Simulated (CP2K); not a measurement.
# CH4F2Si (SMILES FC[SiH2]F): GFN0-xTB

Aim: the energy difference between two shapes of CH4F2Si at GFN0-xTB, from 2 runs. 

The calculation is run with CP2K 2026.2.

2 further runs of the same task are left out: 2 set aside as unsound or not needed.

### 1 The molecule

The species is CH4F2Si (8 atoms), meant as a singlet with charge 0. As SMILES, `FC[SiH2]F`. The shape is that of a GFN2-xTB optimisation. This is one conformer, not always the lowest.

Bond lengths: F1–C2 1.382 Å, C2–Si3 1.915 Å, Si3–F4 1.607 Å, C2–H5 1.094 Å, C2–H6 1.093 Å, Si3–H7 1.454 Å, Si3–H8 1.450 Å. Some angles: F1–C2–Si3 110.6°, C2–Si3–F4 106.9°, F1–C2–H5 106.2°, F1–C2–H6 106.0°, Si3–C2–H5 112.4°, Si3–C2–H6 112.9°, C2–Si3–H7 109.6°, C2–Si3–H8 111.0°, F4–Si3–H7 105.1°, F4–Si3–H8 106.2°.

### 2 Energy and gradient at GFN0-xTB

File mol.inp:

```
&GLOBAL
   PROJECT_NAME mol
   RUN_TYPE ENERGY_FORCE
   PRINT_LEVEL MEDIUM
&END GLOBAL

&FORCE_EVAL
   METHOD QS
   &DFT
      &QS
         METHOD XTB
         EPS_DEFAULT 1.0E-10
         &XTB
            GFN_TYPE 0
            CHECK_ATOMIC_CHARGES F
         &END XTB
      &END QS
      &POISSON
         PERIODIC NONE
         POISSON_SOLVER ANALYTIC
      &END POISSON
      &SCF
         SCF_GUESS ATOMIC
         EPS_SCF 1.0E-06
         MAX_SCF 150
         ADDED_MOS 8
         &DIAGONALIZATION
            ALGORITHM STANDARD
         &END DIAGONALIZATION
         &MIXING
            METHOD DIRECT_P_MIXING
            ALPHA 0.4
         &END MIXING
      &END SCF
      &PRINT
         &MOMENTS
            PERIODIC F
            REFERENCE COM
            MAX_MOMENT 1
         &END MOMENTS
         &MO ON
            ENERGIES T
            OCCUPATION_NUMBERS T
            NDIGITS 6
            &EACH
               QS_SCF 0
            &END EACH
            ADD_LAST NUMERIC
         &END MO
         &HIRSHFELD OFF
         &END HIRSHFELD
      &END PRINT
   &END DFT
   &SUBSYS
      &CELL
         ABC 14.2 15.4 14.5
         PERIODIC NONE
      &END CELL
      &COORD
         F      6.651535     9.412475     6.842625
         C      6.922935     8.572115     7.906085
         Si     7.492165     6.854635     7.277885
         F      6.164065     5.987525     7.017875
         H      6.002275     8.516175     8.493915
         H      7.683645     9.078875     8.504865
         H      8.197725     6.155425     8.339815
         H      8.159215     6.965695     5.995135
      &END COORD
   &END SUBSYS
   &PRINT
      &FORCES ON
      &END FORCES
   &END PRINT
&END FORCE_EVAL
```

Started as:

```
$ OMP_NUM_THREADS=1 cp2k.psmp -i mol.inp > mol.out 2>&1
```

The program printed:

```text
CP2K| version string:                                       CP2K version 2026.2
[...]
 GLOBAL| Method name                                                        CP2K
[...]
 GLOBAL| Run type                                                   ENERGY_FORCE
[...]
                             - Atoms:                                          8
[...]
                             - Spherical basis functions:                     29
[...]
 Number of electrons:                                                         26
[...]
 TB_DIPOLE| Moment [Debye]          1.64718769      -0.95595032       1.34440763
 TB_DIPOLE| Derivative [a.u.]       0.00000000       0.00000000       0.00000000
[...]
 ENERGY| Total FORCE_EVAL ( QS ) energy [hartree]            -13.915454483238172
 FORCES| Atomic forces [hartree/bohr]
 FORCES|   Atom     x               y               z               |f|
 FORCES|      1  2.37415935E-03 -7.64568630E-03  8.69794862E-03   1.18214831E-02
 FORCES|      2  9.59899386E-04 -8.34353365E-04 -1.46996752E-02   1.47545926E-02
 FORCES|      3  5.86975010E-03  1.51984996E-02  6.88212618E-03   1.76864925E-02
 FORCES|      4 -1.18529106E-02 -6.95831035E-03 -2.51524279E-03   1.39726884E-02
 FORCES|      5 -1.70079692E-03 -1.83012445E-03  6.94473118E-04   2.59313682E-03
 FORCES|      6  2.55684860E-03 -5.04470942E-05  9.01440690E-04   2.71157058E-03
 FORCES|      7  8.40889333E-04  2.67671937E-03 -4.36379532E-03   5.18793129E-03
 FORCES|      8  9.52160787E-04 -5.56297411E-04  4.40272467E-03   4.53872906E-03
 FORCES| Sum    -4.25007252E-17  1.38777878E-17  2.35055031E-16
 FORCES| Total atomic force                                       2.39269246E-16
[...]
```

Run time: 0.2 s. Hardware: 1 thread of Arm Neoverse V2, shared host.

### 3 The distorted shape at the same level

File mol.inp:

```
&FORCE_EVAL
    METHOD QUICKSTEP
    &DFT
        CHARGE 0
        MULTIPLICITY 1
        &QS
            METHOD XTB
            EPS_DEFAULT 1.0E-10
            &XTB
                GFN_TYPE 0
                CHECK_ATOMIC_CHARGES F
            &END XTB
        &END QS
        ! isolated system
        &POISSON
            PERIODIC NONE
            POISSON_SOLVER ANALYTIC
        &END POISSON
        &SCF
            SCF_GUESS ATOMIC
            EPS_SCF 1.0E-06
            MAX_SCF 150
            ADDED_MOS 8
            &DIAGONALIZATION
                ALGORITHM STANDARD
            &END DIAGONALIZATION
            &MIXING
                METHOD DIRECT_P_MIXING
                ALPHA 0.4
            &END MIXING
        &END SCF
        &PRINT
            &MOMENTS
                PERIODIC F
                REFERENCE COM
                MAX_MOMENT 1
            &END MOMENTS
            &MO ON
                ENERGIES T
                OCCUPATION_NUMBERS T
                NDIGITS 6
                &EACH
                    QS_SCF 0
                &END EACH
                ADD_LAST NUMERIC
            &END MO
            &HIRSHFELD OFF
            &END HIRSHFELD
        &END PRINT
    &END DFT
    ! structure
    &SUBSYS
        &CELL
            ABC [angstrom] 14.2 15.5 14.5
            PERIODIC NONE
        &END CELL
        &COORD
            F      6.695502     9.482140     6.831860
            C      6.958908     8.640922     7.923779
            Si     7.511870     6.900996     7.288434
            F      6.168794     6.017860     7.058371
            H      6.012027     8.593224     8.514054
            H      7.690710     9.168505     8.487403
            H      8.172838     6.202938     8.329149
            H      8.187972     7.027264     5.985946
        &END COORD
    &END SUBSYS
    ! extra output
    &PRINT
        &FORCES ON
        &END FORCES
    &END PRINT
&END FORCE_EVAL

&GLOBAL
    PROJECT mol
    RUN_TYPE ENERGY_FORCE
    PRINT_LEVEL MEDIUM
&END GLOBAL
```

Started as:

```
$ OMP_NUM_THREADS=1 cp2k.psmp -i mol.inp -o mol.out
```

The program printed:

```text
CP2K| version string:                                       CP2K version 2026.2
[...]
 GLOBAL| Method name                                                        CP2K
[...]
 GLOBAL| Run type                                                   ENERGY_FORCE
[...]
                             - Atoms:                                          8
[...]
                             - Spherical basis functions:                     29
[...]
 Number of electrons:                                                         26
[...]
 TB_DIPOLE| Moment [Debye]          1.88248299      -1.08794760       1.52226710
 TB_DIPOLE| Derivative [a.u.]       0.00000000       0.00000000       0.00000000
[...]
 ENERGY| Total FORCE_EVAL ( QS ) energy [hartree]            -13.912711363871622
 FORCES| Atomic forces [hartree/bohr]
 FORCES|   Atom     x               y               z               |f|
 FORCES|      1  3.06883521E-03 -1.78288513E-02  2.00078691E-02   2.69740711E-02
 FORCES|      2 -2.38945221E-02 -2.85960028E-03 -3.19821577E-02   4.00247912E-02
 FORCES|      3 -4.05314415E-03  2.09631033E-02 -6.04263983E-03   2.21899340E-02
 FORCES|      4 -5.67716263E-03 -1.67075789E-03 -2.63152989E-03   6.47661617E-03
 FORCES|      5  9.59137426E-03 -7.11401642E-04 -7.15592099E-03   1.19878171E-02
 FORCES|      6  1.58987490E-02  6.77165007E-03  1.26131933E-02   2.13943476E-02
 FORCES|      7  8.16391610E-03 -3.08470352E-03  4.76524148E-03   9.94346259E-03
 FORCES|      8 -3.09804568E-03 -1.57943865E-03  1.04259446E-02   1.09905793E-02
 FORCES| Sum    -1.70870262E-16 -2.62376926E-17 -2.25514052E-17
 FORCES| Total atomic force                                       1.74337687E-16
[...]
```

Wall time 0.2 s (1 thread of Arm Neoverse V2, shared host).

### 4 Outcome

At GFN0-xTB:

| quantity | value |
| --- | --- |
| first shape: total energy | -13.91545 Eh |
| first shape: dipole moment (from atomic charges alone) | 2.33 D |
| first shape: HOMO energy | -11.25 eV |
| first shape: LUMO energy | -6.06 eV |
| first shape: HOMO–LUMO gap | 5.18 eV |
| first shape: dispersion energy | -4.27 kJ/mol |
| first shape: largest force on an atom | 0.909 eV/Å |
| distorted shape: total energy | -13.91271 Eh |
| distorted shape: dipole moment (from atomic charges alone) | 2.65 D |
| distorted shape: HOMO energy | -11.29 eV |
| distorted shape: LUMO energy | -6.16 eV |
| distorted shape: HOMO–LUMO gap | 5.13 eV |
| distorted shape: dispersion energy | -4.25 kJ/mol |
| distorted shape: largest force on an atom | 2.058 eV/Å |
| energy change with the atoms displaced | 0.075 eV |

With the atoms displaced the energy rises by 0.07 eV (7.2 kJ/mol). The first shape isn't relaxed at this level, so the change isn't measured from a minimum. The largest force (first shape) is 0.91 eV/Å: the shape isn't a stationary point for this species at this level. The dipole (first shape) comes from point charges on the atoms alone, without atomic dipoles, so it is partial. The dipole (distorted shape) comes from point charges on the atoms alone, without atomic dipoles, so it is partial.
